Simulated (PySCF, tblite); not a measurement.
# CH₄BrNSi: bond homolysis, part 4 of 4

tblite 0.8.0 and PySCF 2.14.0. Atoms count from 0. Earlier steps stand in the parts before.

## (28) Single point (CH₂N radical): HF/def2-TZVPD

Geometry: PBE0-D3(BJ)/def2-SVPD.

The job: settings as JSON, then the geometry in Å.

```
{"job": {"kind": "sp", "xc": "HF", "basis": "def2-TZVPD", "grid": 1}, "charge": 0, "multiplicity": 2}
C      1.475998    -0.272426     0.469979
N      0.364802     0.204810     0.750091
H      1.641458    -0.834743    -0.469158
H      2.342138    -0.152908     1.148977
```

What it wrote:

```text
final grid: 15248 points
cycle   1  E = -93.3982644110  dE =  1.582e-02  |g| = 2.699e-01  |ddm| = 1.003e+00
cycle   2  E = -93.4459897481  dE = -4.773e-02  |g| = 1.704e-01  |ddm| = 2.962e-01
cycle   3  E = -93.4604289361  dE = -1.444e-02  |g| = 5.468e-02  |ddm| = 1.221e-01
cycle   4  E = -93.4642834381  dE = -3.855e-03  |g| = 2.173e-02  |ddm| = 6.674e-02
cycle   5  E = -93.4652330403  dE = -9.496e-04  |g| = 1.347e-02  |ddm| = 3.054e-02
cycle   6  E = -93.4657706226  dE = -5.376e-04  |g| = 1.173e-02  |ddm| = 1.942e-02
cycle   7  E = -93.4664508178  dE = -6.802e-04  |g| = 1.072e-02  |ddm| = 2.528e-02
cycle   8  E = -93.4679920789  dE = -1.541e-03  |g| = 7.532e-03  |ddm| = 6.960e-02
cycle   9  E = -93.4687162538  dE = -7.242e-04  |g| = 2.479e-03  |ddm| = 7.699e-02
cycle  10  E = -93.4686466775  dE =  6.958e-05  |g| = 2.908e-03  |ddm| = 2.364e-02
cycle  11  E = -93.4687255141  dE = -7.884e-05  |g| = 5.224e-04  |ddm| = 2.430e-02
cycle  12  E = -93.4687256440  dE = -1.299e-07  |g| = 2.829e-04  |ddm| = 2.125e-03
cycle  13  E = -93.4687261375  dE = -4.935e-07  |g| = 3.468e-05  |ddm| = 2.023e-03
cycle  14  E = -93.4687261410  dE = -3.517e-09  |g| = 1.550e-05  |ddm| = 2.334e-04
converged SCF energy = -93.4687261410
```

Wall time 0.32 s (1 thread of AMD EPYC 9R45, shared host).

## (29) Single point (SiH₂Br radical): HF/def2-TZVPD

Geometry: PBE0-D3(BJ)/def2-SVPD.

The job: settings as JSON, then the geometry in Å.

```
{"job": {"kind": "sp", "xc": "HF", "basis": "def2-TZVPD", "grid": 1}, "charge": 0, "multiplicity": 2}
Si    -1.075345     0.108300    -0.217965
Br    -1.698154     2.157734    -0.842121
H     -0.825816    -0.698094    -1.450960
H     -2.174703    -0.482474     0.603845
```

What it wrote:

```text
final grid: 18688 points
cycle   1  E = -2862.4855107216  dE = -1.158e+00  |g| = 2.095e-01  |ddm| = 1.088e+00
cycle   2  E = -2862.5211187461  dE = -3.561e-02  |g| = 8.704e-02  |ddm| = 3.260e-01
cycle   3  E = -2862.5269158813  dE = -5.797e-03  |g| = 3.041e-02  |ddm| = 1.199e-01
cycle   4  E = -2862.5283174323  dE = -1.402e-03  |g| = 1.167e-02  |ddm| = 7.190e-02
cycle   5  E = -2862.5285181403  dE = -2.007e-04  |g| = 4.380e-03  |ddm| = 2.537e-02
cycle   6  E = -2862.5285615763  dE = -4.344e-05  |g| = 1.771e-03  |ddm| = 1.171e-02
cycle   7  E = -2862.5285698378  dE = -8.262e-06  |g| = 7.319e-04  |ddm| = 4.799e-03
cycle   8  E = -2862.5285712226  dE = -1.385e-06  |g| = 2.602e-04  |ddm| = 2.152e-03
cycle   9  E = -2862.5285713914  dE = -1.688e-07  |g| = 8.227e-05  |ddm| = 8.305e-04
cycle  10  E = -2862.5285714100  dE = -1.865e-08  |g| = 3.656e-05  |ddm| = 2.752e-04
cycle  11  E = -2862.5285714139  dE = -3.909e-09  |g| = 1.191e-05  |ddm| = 1.387e-04
converged SCF energy = -2862.5285714139
```

Wall time 1.1 s (1 thread of AMD EPYC 9R45, shared host).

## (30) Single point (CH3BrNSi radical, C=N[SiH]Br): HF/def2-TZVPD

Geometry: PBE0-D3(BJ)/def2-SVPD.

The job: settings as JSON, then the geometry in Å.

```
{"job": {"kind": "sp", "xc": "HF", "basis": "def2-TZVPD", "grid": 1}, "charge": 0, "multiplicity": 2}
C      1.391115    -0.370749     0.444431
N      0.637902     0.649095     0.423878
Si    -1.100987     0.622731     0.493267
Br    -1.879359     2.176461    -0.891517
H      1.025462    -1.417288     0.438404
H      2.486409    -0.246914     0.465332
H     -1.709075    -0.695884     0.103165
```

What it wrote:

```text
final grid: 31464 points
cycle   1  E = -2955.3804156431  dE = -6.729e-01  |g| = 3.263e-01  |ddm| = 1.547e+00
cycle   2  E = -2955.4473679470  dE = -6.695e-02  |g| = 1.671e-01  |ddm| = 4.709e-01
cycle   3  E = -2955.4619029250  dE = -1.453e-02  |g| = 5.328e-02  |ddm| = 1.531e-01
cycle   4  E = -2955.4649898602  dE = -3.087e-03  |g| = 2.233e-02  |ddm| = 1.010e-01
cycle   5  E = -2955.4656268976  dE = -6.370e-04  |g| = 8.433e-03  |ddm| = 4.416e-02
cycle   6  E = -2955.4657983006  dE = -1.714e-04  |g| = 5.325e-03  |ddm| = 2.155e-02
cycle   7  E = -2955.4658670746  dE = -6.877e-05  |g| = 4.222e-03  |ddm| = 9.350e-03
cycle   8  E = -2955.4659425286  dE = -7.545e-05  |g| = 3.800e-03  |ddm| = 9.212e-03
cycle   9  E = -2955.4660570236  dE = -1.145e-04  |g| = 3.411e-03  |ddm| = 1.412e-02
cycle  10  E = -2955.4662493987  dE = -1.924e-04  |g| = 2.566e-03  |ddm| = 2.855e-02
cycle  11  E = -2955.4663997783  dE = -1.504e-04  |g| = 9.768e-04  |ddm| = 4.642e-02
cycle  12  E = -2955.4663967964  dE =  2.982e-06  |g| = 6.474e-04  |ddm| = 5.868e-03
cycle  13  E = -2955.4664023310  dE = -5.535e-06  |g| = 2.805e-04  |ddm| = 8.884e-03
cycle  14  E = -2955.4664024686  dE = -1.376e-07  |g| = 9.297e-05  |ddm| = 7.824e-04
cycle  15  E = -2955.4664024878  dE = -1.918e-08  |g| = 4.178e-05  |ddm| = 3.038e-04
cycle  16  E = -2955.4664024954  dE = -7.576e-09  |g| = 2.248e-05  |ddm| = 3.225e-04
converged SCF energy = -2955.4664024954
```

Wall time 6 s (1 thread of AMD EPYC 9R45, shared host); peak memory 0.64 GiB.

## (31) Single point (H radical): HF/def2-TZVPD

Geometry: atom.

The job: settings as JSON, then the geometry in Å.

```
{"job": {"kind": "sp", "xc": "HF", "basis": "def2-TZVPD", "grid": 1}, "charge": 0, "multiplicity": 2}
H      0.000000     0.000000     0.000000
```

What it wrote:

```text
final grid: 2472 points
cycle   1  E = -0.4906045571  dE = -1.680e-01  |g| = 7.206e-02  |ddm| = 4.060e-01
cycle   2  E = -0.4984224659  dE = -7.818e-03  |g| = 2.799e-02  |ddm| = 1.456e-01
cycle   3  E = -0.4998097920  dE = -1.387e-03  |g| = 1.957e-04  |ddm| = 9.027e-02
cycle   4  E = -0.4998098319  dE = -3.987e-08  |g| = 2.580e-05  |ddm| = 4.034e-04
cycle   5  E = -0.4998098322  dE = -3.155e-10  |g| = 2.727e-08  |ddm| = 4.123e-05
converged SCF energy = -0.4998098322
```

Wall time 0.02 s (1 thread of AMD EPYC 9R45, shared host).

## (32) Single point (CH3BrNSi radical, [CH]=N[SiH2]Br): HF/def2-TZVPD

Geometry: PBE0-D3(BJ)/def2-SVPD.

The job: settings as JSON, then the geometry in Å.

```
{"job": {"kind": "sp", "xc": "HF", "basis": "def2-TZVPD", "grid": 1}, "charge": 0, "multiplicity": 2}
C      1.505270    -0.209537     0.577553
N      0.367011     0.245043     0.667370
Si    -1.102723     0.040446    -0.265659
Br    -1.746167     2.063214    -0.919631
H      2.355154     0.013352     1.254443
H     -0.908540    -0.795857    -1.479832
H     -2.134402    -0.505571     0.648219
```

What it wrote:

```text
final grid: 31464 points
cycle   1  E = -2955.3926182516  dE = -7.389e-01  |g| = 2.997e-01  |ddm| = 2.089e+00
cycle   2  E = -2955.4532720958  dE = -6.065e-02  |g| = 1.213e-01  |ddm| = 1.249e+00
cycle   3  E = -2955.4619398068  dE = -8.668e-03  |g| = 4.776e-02  |ddm| = 2.310e-01
cycle   4  E = -2955.4638814688  dE = -1.942e-03  |g| = 2.059e-02  |ddm| = 1.705e-01
cycle   5  E = -2955.4643601302  dE = -4.787e-04  |g| = 1.037e-02  |ddm| = 5.780e-02
cycle   6  E = -2955.4646096558  dE = -2.495e-04  |g| = 6.883e-03  |ddm| = 3.033e-02
cycle   7  E = -2955.4647762679  dE = -1.666e-04  |g| = 5.217e-03  |ddm| = 1.826e-02
cycle   8  E = -2955.4649204384  dE = -1.442e-04  |g| = 3.817e-03  |ddm| = 1.835e-02
cycle   9  E = -2955.4650238929  dE = -1.035e-04  |g| = 2.818e-03  |ddm| = 1.808e-02
cycle  10  E = -2955.4650820483  dE = -5.816e-05  |g| = 2.218e-03  |ddm| = 1.218e-02
cycle  11  E = -2955.4651354456  dE = -5.340e-05  |g| = 1.438e-03  |ddm| = 1.464e-02
cycle  12  E = -2955.4651585490  dE = -2.310e-05  |g| = 7.461e-04  |ddm| = 1.118e-02
cycle  13  E = -2955.4651636921  dE = -5.143e-06  |g| = 3.207e-04  |ddm| = 6.029e-03
cycle  14  E = -2955.4651641930  dE = -5.009e-07  |g| = 1.208e-04  |ddm| = 1.915e-03
cycle  15  E = -2955.4651642372  dE = -4.418e-08  |g| = 4.769e-05  |ddm| = 5.738e-04
cycle  16  E = -2955.4651642413  dE = -4.110e-09  |g| = 2.225e-05  |ddm| = 1.360e-04
converged SCF energy = -2955.4651642413
```

It took 6 s on 1 thread of AMD EPYC 9R45, shared host; peak memory 0.64 GiB.

## (33) Single point (CH₄NSi radical): HF/def2-TZVPD

Geometry: PBE0-D3(BJ)/def2-SVPD.

The job: settings as JSON, then the geometry in Å.

```
{"job": {"kind": "sp", "xc": "HF", "basis": "def2-TZVPD", "grid": 1}, "charge": 0, "multiplicity": 2}
C      1.536551    -0.320597     0.404293
N      0.382980     0.043522     0.787525
Si    -1.075179     0.090078    -0.155895
H      1.756886    -0.730479    -0.601935
H      2.397474    -0.244003     1.088973
H     -1.058092    -0.766600    -1.389796
H     -2.246917    -0.194393     0.715589
```

What it wrote:

```text
final grid: 26600 points
cycle   1  E = -383.5037379016  dE =  1.265e-01  |g| = 2.809e-01  |ddm| = 1.418e+00
cycle   2  E = -383.5558731365  dE = -5.214e-02  |g| = 1.549e-01  |ddm| = 4.381e-01
cycle   3  E = -383.5685082093  dE = -1.264e-02  |g| = 5.356e-02  |ddm| = 1.485e-01
cycle   4  E = -383.5720538072  dE = -3.546e-03  |g| = 1.897e-02  |ddm| = 1.231e-01
cycle   5  E = -383.5727751520  dE = -7.213e-04  |g| = 9.835e-03  |ddm| = 5.460e-02
cycle   6  E = -383.5730640197  dE = -2.889e-04  |g| = 6.606e-03  |ddm| = 2.962e-02
cycle   7  E = -383.5732090086  dE = -1.450e-04  |g| = 5.828e-03  |ddm| = 1.252e-02
cycle   8  E = -383.5733732509  dE = -1.642e-04  |g| = 5.286e-03  |ddm| = 1.339e-02
cycle   9  E = -383.5737961271  dE = -4.229e-04  |g| = 3.520e-03  |ddm| = 4.262e-02
cycle  10  E = -383.5739915864  dE = -1.955e-04  |g| = 1.101e-03  |ddm| = 4.525e-02
cycle  11  E = -383.5739897730  dE =  1.813e-06  |g| = 6.816e-04  |ddm| = 4.945e-03
cycle  12  E = -383.5739946895  dE = -4.916e-06  |g| = 3.016e-04  |ddm| = 8.813e-03
cycle  13  E = -383.5739950053  dE = -3.158e-07  |g| = 8.363e-05  |ddm| = 1.443e-03
cycle  14  E = -383.5739950205  dE = -1.521e-08  |g| = 4.372e-05  |ddm| = 3.129e-04
cycle  15  E = -383.5739950280  dE = -7.491e-09  |g| = 2.461e-05  |ddm| = 2.439e-04
converged SCF energy = -383.5739950280
```

Wall time 1.7 s (1 thread of AMD EPYC 9R45, shared host).

## (34) Bond homolysis: HF/def2-TZVPD

This step combines the energies above: geometries from PBE0-D3(BJ)/def2-SVPD, zero-point and thermal terms from GFN2-xTB.

The job: settings as JSON, then the geometry in Å.

```
{"job": {"kind": "bd", "cap": 8, "geom": {"xc": "PBE0", "basis": "def2-SVPD", "d3": "d3bj", "grid": 1}, "level": {"xc": "HF", "basis": "def2-TZVPD", "grid": 1}}, "charge": 0, "multiplicity": 1}
C      1.466229    -0.277630     0.474017
N      0.349483     0.221289     0.792592
Si    -1.083924     0.094056    -0.205152
Br    -1.676868     2.149769    -0.816516
H      1.654581    -0.833579    -0.467487
H      2.333020    -0.174707     1.148221
H     -0.851005    -0.694748    -1.452513
H     -2.182998    -0.474797     0.613061
```

Output (the driver's rows laid out field by field):

```text
homolysis bond by bond, HF/def2-TZVPD // PBE0-D3(BJ)/def2-SVPD

row 1
  atoms                   1 2
  elements                N Si
  length                  1.7511
  fragments               formula CH2N, charge 0, multiplicity 2, smiles C=[N], kept yes, pieces 1, point_group C2v, largest_spin N 1.388; formula BrH2Si, charge 0, multiplicity 2, smiles [SiH2]Br, kept yes, pieces 1, point_group Cs, largest_spin Si 0.905
  electronic              239.86
  zero_kelvin             220.65
  enthalpy                224.65
  free_energy             173.79
  flags                   spin_contaminated

row 2
  atoms                   2 6
  elements                Si H
  length                  1.4941
  fragments               formula CH3BrNSi, charge 0, multiplicity 2, smiles C=N[SiH]Br, kept yes, pieces 1, point_group C1, largest_spin Si 0.855; formula H, charge 0, multiplicity 2, smiles [H], kept yes, pieces 1
  electronic              321.48
  zero_kelvin             296.12
  enthalpy                302.58
  free_energy             266.07

row 3
  atoms                   0 4
  elements                C H
  length                  1.1095
  fragments               formula CH3BrNSi, charge 0, multiplicity 2, smiles [CH]=N[SiH2]Br, kept yes, pieces 1, point_group C1, largest_spin C 0.863; formula H, charge 0, multiplicity 2, smiles [H], kept yes, pieces 1
  electronic              324.73
  zero_kelvin             292.06
  enthalpy                298.23
  free_energy             262.58

row 4
  atoms                   2 3
  elements                Si Br
  length                  2.2252
  fragments               formula CH4NSi, charge 0, multiplicity 2, smiles C=N[SiH2], kept yes, pieces 1, point_group C1, largest_spin Si 0.945; formula Br, charge 0, multiplicity 2, smiles [Br], kept yes, pieces 1
  electronic              305.12
  zero_kelvin             295.66
  enthalpy                298.88
  free_energy             258.4
  flags                   spin_contaminated
```

Run time: 18 s. Hardware: 1 thread of AMD EPYC 9R45, shared host.

Some single points behind these values are not shown above.

Dissociation energies (kJ/mol, gas phase, 298 K for the thermal columns):

| bond | fragments | electronic | enthalpy | free energy |
| --- | --- | --- | --- | --- |
| N1–Si2 | C=[N] + [SiH2]Br | 239.9 | 224.7 | 173.8 |
| Si2–H6 | C=N[SiH]Br + [H] | 321.5 | 302.6 | 266.1 |
| C0–H4 | [CH]=N[SiH2]Br + [H] | 324.7 | 298.2 | 262.6 |
| Si2–Br3 | C=N[SiH2] + [Br] | 305.1 | 298.9 | 258.4 |

## (35) Outcome

What follows sums up all 4 parts.

| quantity | value |
| --- | --- |
| strongest single infrared mode (GFN2-xTB) | 727 cm⁻¹, 325 km/mol |
| zero-point energy (GFN2-xTB) | 29.6 kcal/mol |
| point group | C1 |
| rotational constants (main isotopes) | 10.92, 1.57, 1.44 GHz |
| bond enthalpy (ΔH), N1–Si2 (PBE0-D3(BJ)/def2-TZVP) | 329.9 kJ/mol |
| bond enthalpy (ΔH), Si2–H6 (PBE0-D3(BJ)/def2-TZVP) | 362.2 kJ/mol |
| bond enthalpy (ΔH), C0–H4 (PBE0-D3(BJ)/def2-TZVP) | 373.6 kJ/mol |
| bond enthalpy (ΔH), Si2–Br3 (PBE0-D3(BJ)/def2-TZVP) | 400.0 kJ/mol |
| bond enthalpy (ΔH), N1–Si2 (HF/def2-TZVPD) | 224.7 kJ/mol |
| bond enthalpy (ΔH), Si2–H6 (HF/def2-TZVPD) | 302.6 kJ/mol |

What this shows: No mode is imaginary among the 18: a minimum at this level. The strongest single mode, at 727 cm⁻¹, moves mainly H6 and H7. GFN2-xTB is a fitted tight-binding method: band positions and strengths are rough. Its intensities can rank the bands wrongly. The optimisation took 5 steps and gained 0.133 eV; among the close pairs (by a distance rule), N1–Si2 changed most, from 1.712 to 1.751 Å (PBE0/def2-SVPD). No frequency check was run at this level, so the end point may be a saddle. Steps that list no spin-orbit terms leave them out, which matters at and beside the heavy atoms. At PBE0-D3(BJ)/def2-TZVP the bond enthalpy (ΔH) runs from 329.9 kJ/mol (N1–Si2) to 400.0 kJ/mol (Si2–Br3). In steps 28, 33 the state is spin-contaminated. At HF/def2-TZVPD the bond enthalpy (ΔH) runs from 224.7 kJ/mol (N1–Si2) to 302.6 kJ/mol (Si2–H6). Hartree-Fock lacks correlation, so its bond and fragment energies are far off.
